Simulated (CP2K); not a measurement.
# SnNH4Cl (SMILES [NH2][SnH2][Cl]) at PBE/DZVP-MOLOPT-SR-GTH (core potential), part 2 of 2

CP2K 2026.2. Earlier steps stand in the parts before.

### 3 The distorted shape

Contents of molecule.xyz:

```xyz
7

N     -0.723573    -0.171790    -0.915816
Sn     0.811527    -0.110290     0.368484
Cl     1.095627    -2.285190     1.170384
H     -1.803500     0.485500    -0.566500
H     -0.507173     0.013510    -1.883616
H      0.422027     0.825110     1.733984
H      2.261627     0.265110    -0.436316
```

Contents of gas.inp:

```
&GLOBAL
    PROJECT gas
    RUN_TYPE ENERGY
    PRINT_LEVEL MEDIUM
&END GLOBAL

&FORCE_EVAL
    METHOD Quickstep
    &DFT
        BASIS_SET_FILE_NAME BASIS_MOLOPT
        POTENTIAL_FILE_NAME GTH_POTENTIALS
        CHARGE 0
        MULTIPLICITY 1
        &QS
            METHOD GPW
            EPS_DEFAULT 1.0E-10
        &END QS
        # plane-wave cutoff in Ry
        &MGRID
            CUTOFF 400
            REL_CUTOFF 50
            NGRIDS 4
        &END MGRID
        &POISSON
            PERIODIC NONE
            POISSON_SOLVER MULTIPOLE
        &END POISSON
        # self-consistent field
        &SCF
            SCF_GUESS ATOMIC
            EPS_SCF 1.0E-06
            MAX_SCF 100
            ADDED_MOS 5
            &DIAGONALIZATION
                ALGORITHM STANDARD
            &END DIAGONALIZATION
            &MIXING
                METHOD PULAY_MIXING
                ALPHA 0.4
                NBUFFER 4
            &END MIXING
        &END SCF
        &XC
            &XC_FUNCTIONAL PBE
            &END XC_FUNCTIONAL
        &END XC
        # extra output
        &PRINT
            &MOMENTS
                PERIODIC F
                REFERENCE COM
                MAX_MOMENT 1
            &END MOMENTS
            &MO ON
                ENERGIES T
                OCCUPATION_NUMBERS T
                NDIGITS 6
                &EACH
                    QS_SCF 0
                &END EACH
                ADD_LAST NUMERIC
            &END MO
            &HIRSHFELD OFF
            &END HIRSHFELD
        &END PRINT
    &END DFT
    &SUBSYS
        &CELL
            ABC [angstrom] 11.1 10.1 10.6
            PERIODIC NONE
        &END CELL
        &TOPOLOGY
            COORD_FILE_NAME molecule.xyz
            COORD_FILE_FORMAT XYZ
            &CENTER_COORDINATES
            &END CENTER_COORDINATES
        &END TOPOLOGY
        &KIND N
            BASIS_SET DZVP-MOLOPT-SR-GTH-q5
            POTENTIAL GTH-PBE-q5
        &END KIND
        &KIND Sn
            BASIS_SET DZVP-MOLOPT-SR-GTH-q4
            POTENTIAL GTH-PBE-q4
        &END KIND
        &KIND Cl
            BASIS_SET DZVP-MOLOPT-SR-GTH-q7
            POTENTIAL GTH-PBE-q7
        &END KIND
        &KIND H
            BASIS_SET DZVP-MOLOPT-SR-GTH-q1
            POTENTIAL GTH-PBE-q1
        &END KIND
    &END SUBSYS
&END FORCE_EVAL
```

On the command line:

```console
$ OMP_NUM_THREADS=1 cp2k.psmp gas.inp > gas.out
```

The log of the run:

```text
CP2K| version string:                                       CP2K version 2026.2
 CP2K| Input file name                                                   gas.inp

 GLOBAL| Basis set file name                                        BASIS_MOLOPT
 GLOBAL| Potential file name                                      GTH_POTENTIALS
 GLOBAL| Coordinate file name                                       molecule.xyz
 GLOBAL| Method name                                                        CP2K
 GLOBAL| Project name                                                        gas
 GLOBAL| Run type                                                         ENERGY
 GLOBAL| FFT library                                                       FFTW3
 GLOBAL| Diagonalization library                                       ScaLAPACK
 GLOBAL| Global print level                                               MEDIUM
 GLOBAL| Total number of message passing processes                             1
 GLOBAL| Number of threads for this process                                    1
 GLOBAL| CPU model name                     Intel(R) Xeon(R) Processor @ 2.70GHz

 CELL| Volume [angstrom^3]:                                          1188.366000
 CELL| Vector a [angstrom]:      11.100     0.000     0.000   |a| =    11.100000
 CELL| Vector b [angstrom]:       0.000    10.100     0.000   |b| =    10.100000
 CELL| Vector c [angstrom]:       0.000     0.000    10.600   |c| =    10.600000
 CELL| Angle (b,c), alpha [degree]:                                    90.000000
 CELL| Angle (a,c), beta  [degree]:                                    90.000000
 CELL| Angle (a,b), gamma [degree]:                                    90.000000
 CELL| Numerically orthorhombic:                                             YES
 CELL| Periodicity                                                          NONE

 GENERATE|  Preliminary Number of Bonds generated:                             0
 GENERATE|  Achieved consistency in connectivity generation.

 PW_GRID| Information for grid number                                          1
 PW_GRID| Cutoff [a.u.]                                                     25.8
 PW_GRID| spherical cutoff:                                                   NO
 PW_GRID|   Bounds   1              0      49                Points:          50
 PW_GRID|   Bounds   2              0      49                Points:          50
 PW_GRID|   Bounds   3              0      49                Points:          50
 PW_GRID| Volume element (a.u.^3)  0.6416E-01     Volume (a.u.^3)      8019.4914
 PW_GRID| Grid span                                                    HALFSPACE

 DFT| Spin restricted Kohn-Sham (RKS) calculation                            RKS
 DFT| Multiplicity                                                             1
 DFT| Number of spin states                                                    1
 DFT| Charge                                                                   0
 DFT| Self-interaction correction (SIC)                                       NO
 DFT| Cutoffs: density                                              1.000000E-10
 DFT|          gradient                                             1.000000E-10
 DFT|          tau                                                  1.000000E-10
 DFT|          cutoff_smoothing_range                               0.000000E+00
 DFT| XC density smoothing                                                  NONE
 DFT| XC derivatives                                                          PW

 FUNCTIONAL| PBE:

 QS| Method:                                                                 GPW
 QS| Density plane wave grid type                        NON-SPHERICAL FULLSPACE
 QS| Number of grid levels:                                                    4
 QS| Density cutoff [a.u.]:                                                200.0
 QS| Multi grid cutoff [a.u.]: 1) grid level                               200.0
 QS|                           2) grid level                                66.7
 QS|                           3) grid level                                22.2
 QS|                           4) grid level                                 7.4
 QS| Grid level progression factor:                                          3.0
 QS| Relative density cutoff [a.u.]:                                        25.0
 QS| Interaction thresholds: eps_pgf_orb:                                1.0E-05
 QS|                         eps_filter_matrix:                          0.0E+00
 QS|                         eps_core_charge:                            1.0E-12
 QS|                         eps_rho_gspace:                             1.0E-10
 QS|                         eps_rho_rspace:                             1.0E-10
 QS|                         eps_gvg_rspace:                             1.0E-05
 QS|                         eps_ppl:                                    1.0E-02
 QS|                         eps_ppnl:                                   1.0E-07

 ATOMIC KIND INFORMATION

  1. Atomic kind: N                                     Number of atoms:       1

     Orbital Basis Set                                     DZVP-MOLOPT-SR-GTH-q5

       Number of orbital shell sets:                                           1
       Number of orbital shells:                                               5
       Number of primitive Cartesian functions:                                5
[... 150 lines left out ...]
  Step     Update method      Time    Convergence         Total energy    Change
[... 1 line left out ...]
  Decoupling Energy:                                              -0.0000011777
[... 1 line left out ...]
  Decoupling Energy:                                               0.0000169925
[... 1 line left out ...]
  Decoupling Energy:                                               0.0001800255
[... 1 line left out ...]
  Decoupling Energy:                                               0.0002320931
[... 1 line left out ...]
  Decoupling Energy:                                               0.0002896754
[... 1 line left out ...]
  Decoupling Energy:                                               0.0003123317
[... 1 line left out ...]
  Decoupling Energy:                                               0.0003332356
[... 1 line left out ...]
  Decoupling Energy:                                               0.0003461140
[... 1 line left out ...]
  Decoupling Energy:                                               0.0003574949
[... 1 line left out ...]
  Decoupling Energy:                                               0.0003645264
[... 1 line left out ...]
  Decoupling Energy:                                               0.0003654826
[... 1 line left out ...]
  Decoupling Energy:                                               0.0003670931
[... 1 line left out ...]
  Decoupling Energy:                                               0.0003671716
[... 1 line left out ...]
  Decoupling Energy:                                               0.0003673313
[... 1 line left out ...]
  Decoupling Energy:                                               0.0003673228
[... 1 line left out ...]
  Decoupling Energy:                                               0.0003673101
[... 1 line left out ...]
  Decoupling Energy:                                               0.0003672831
[... 1 line left out ...]
  Decoupling Energy:                                               0.0003672657
[... 1 line left out ...]
  Decoupling Energy:                                               0.0003672482
[... 2 lines left out ...]
  *** SCF run converged in    19 steps ***

  Electronic density on regular grids:        -20.0000000000        0.0000000000
  Core density on regular grids:               19.9999999971       -0.0000000029
  Total charge density on r-space grids:       -0.0000000029
  Total charge density g-space grids:          -0.0000000029

  Overlap energy of the core charge distribution:               0.00000133547398
  Self energy of the core charge distribution:                -71.66664060214600
  Core Hamiltonian energy:                                     18.42486061866155
  Hartree energy:                                              30.31867434007589
  Exchange-correlation energy:                                 -7.80214096802943

  Total energy:                                               -30.72524527596401

 MO| EIGENVALUES AND OCCUPATION NUMBERS
 MO|
 MO|  Index      Eigenvalue [a.u.]        Eigenvalue [eV]             Occupation
 MO|      1              -0.739208             -20.114877               2.000000
 MO|      2              -0.716998             -19.510495               2.000000
 MO|      3              -0.473294             -12.878986               2.000000
[... 11 lines of this table left out ...]
 MO|     15               0.063125               1.717722               0.000000
 MO| Sum:                                                              20.000000
 MO| E(Fermi):           -0.221529 a.u.         -6.028102 eV
 MO| Band gap:            0.173673 a.u.          4.725873 eV

 !-----------------------------------------------------------------------------!
                     Mulliken Population Analysis

 #  Atom  Element  Kind  Atomic population                           Net charge
       1     N        1          5.649879                             -0.649879
       2     Sn       2          3.527782                              0.472218
       3     Cl       3          7.326504                             -0.326504
       4     H        4          0.773587                              0.226413
       5     H        4          0.882345                              0.117655
       6     H        4          0.920001                              0.079999
       7     H        4          0.919902                              0.080098
 # Total charge                             20.000000                 -0.000000

 !-----------------------------------------------------------------------------!

 ELECTRIC/MAGNETIC MOMENTS
  Reference Point [Bohr]             11.43147035      9.88111636     10.93879179
  Charges
    Electronic=    -20.00000000    Core=    20.00000000    Total=    -0.00000000
  Dipoles are based on the traditional operator.
  Dipole moment [Debye]
    X= -0.4322839E+00 Y=  0.3338687E+01 Z= -0.1030314E+01  Total=      3.5206882

 ENERGY| Total FORCE_EVAL ( QS ) energy [hartree]            -30.725245275964014

 MEMORY| Estimated peak process memory [MiB]                                1259

 -------------------------------------------------------------------------------
 ----                             MULTIGRID INFO                            ----
 -------------------------------------------------------------------------------
 count for grid        1:          10957          cutoff [a.u.]          200.00
 count for grid        2:           8946          cutoff [a.u.]           66.67
 count for grid        3:           7012          cutoff [a.u.]           22.22
 count for grid        4:           2905          cutoff [a.u.]            7.41
 total gridlevel count  :          29820

 -------------------------------------------------------------------------------
 -                                                                             -
 -                                T I M I N G                                  -
 -                                                                             -
 -------------------------------------------------------------------------------
 SUBROUTINE                       CALLS  ASD         SELF TIME        TOTAL TIME
                                MAXIMUM       AVERAGE  MAXIMUM  AVERAGE  MAXIMUM
 CP2K                                 1  1.0    0.113    0.113   57.816   57.816
 qs_energies                          1  2.0    0.000    0.000   56.984   56.984
 scf_env_do_scf                       1  3.0    0.000    0.000   56.046   56.046
 scf_env_do_scf_inner_loop           19  4.0    0.003    0.003   56.046   56.046
 qs_ks_update_qs_env                 19  5.0    0.000    0.000   43.318   43.318
 rebuild_ks_matrix                   19  6.0    0.000    0.000   43.315   43.315
 qs_ks_build_kohn_sham_matrix        19  7.0    0.006    0.006   43.315   43.315
 fft_wrap_pw1pw2                    347 10.1    0.012    0.012   32.603   32.603
 qs_vxc_create                       19  8.0    0.001    0.001   31.771   31.771
 fft_wrap_pw1pw2_200                230 11.4    2.488    2.488   31.771   31.771
 xc_vxc_pw_create                    19  9.0    0.461    0.461   31.770   31.770
 xc_pw_derive                       114 11.0    0.004    0.004   19.741   19.741
 xc_rho_set_and_dset_create          19 10.0    0.751    0.751   16.768   16.768
 xc_pw_divergence                    19 10.0    0.002    0.002   14.208   14.208
 fft3d_s                            348 12.1   12.450   12.450   12.470   12.470
 -------------------------------------------------------------------------------

 -------------------------------------------------------------------------------
```

Wall time 60 s (1 thread of Intel Xeon at 2.70GHz, shared host); peak memory 1.3 GiB.

### 4 What came out

What follows sums up all 2 parts.

At PBE/DZVP-MOLOPT-SR-GTH (core potential):

| quantity | value |
| --- | --- |
| first shape: total energy | -30.76458 Eh |
| first shape: dipole moment | 3.47 D |
| first shape: HOMO energy | -6.15 eV |
| first shape: LUMO energy | -1.02 eV |
| first shape: HOMO–LUMO gap | 5.12 eV |
| distorted shape: total energy | -30.72525 Eh |
| distorted shape: dipole moment | 3.52 D |
| distorted shape: HOMO energy | -6.03 eV |
| distorted shape: LUMO energy | -1.30 eV |
| distorted shape: HOMO–LUMO gap | 4.73 eV |
| energy change with the N1–H4 bond stretched from 1.009 to 1.312 Å | 1.070 eV |

In words: With the N1–H4 bond stretched from 1.009 to 1.312 Å the energy rises by 1.07 eV (25 kcal/mol). The first shape isn't relaxed at this level, so the change isn't measured from a minimum.
